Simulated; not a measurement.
# CsBa: the cost of one run

Computed with an electronic-structure code (DFT PBE, scalar-relativistic, plane waves, PAW, unless a step's input says otherwise).

1 further run of the same task is left out (set aside as unsound or not needed).

### Step 1. The starting structure

Symmetry: R-3m, No. 166, trigonal system. The conventional cell has a = 3.113 Å, b = 3.113 Å, c = 15.114 Å, α = 90.00°, β = 90.00°, γ = 120.00°. Around Li (site symmetry -3m) lie 6 Mg at 3.09 Å and 6 Li at 3.11 Å. Around Mg (site symmetry -3m) lie 6 Li at 3.09 Å and 6 Mg at 3.11 Å.

Coordinates:

```xyz
2
Lattice="1.5564 0.8986 5.0380 -1.5564 0.8986 5.0380 0.0000 -1.7972 5.0380" Properties=species:S:1:pos:R:3 pbc="T T T"
Li    0.0000    0.0000    0.0000
Mg    0.0000    0.0000    7.5570
```

It goes back to an entry of the Materials Project, which need not be the stable form.

This cell was relaxed beforehand with the same method: volume 21.14 Å³/atom, gap on the mesh none (metal).

### Step 2. Li → Cs, Mg → Ba: the starting cell

CsBa starts from the relaxed positions of LiMg, with all lengths scaled by 1.453, a guess from tabulated radii.

### Step 3. Quick check of gap, pressure and forces (CsBa)

File input.yaml:

```yaml
crystal:
  lattice:
    - [2.261831439, 1.3058689902, 7.3214574071]
    - [-2.261831439, 1.3058689902, 7.3214574071]
    - [0.0, -2.6117379803, 7.3214574071]
  atoms:
    - { symbol: Cs, position: [0.0, 0.0, 0.0] }
    - { symbol: Ba, position: [0.5, 0.5, 0.5] }
basis:
  ecutwfc: 420
kpoints:
  mp_grid: { grid: [6, 6, 6] }
hamiltonian:
  xc: pbe
scf:
  occupations: { method: gaussian, width: 0.1 }
output:
  forces: true
  stress: true
  eigenvalues: true
```

On the command line:

```bash
> dft run input.yaml --threads 1 --pin off --max-ram 1331MiB --backend cpu --events-out ev --progress --plain --runs-dir out
```

Q: Estimate wall time and peak memory on 1 thread of an x86-64 CPU, shared host.

About 2.3 s, with a peak of 0.49 GiB.
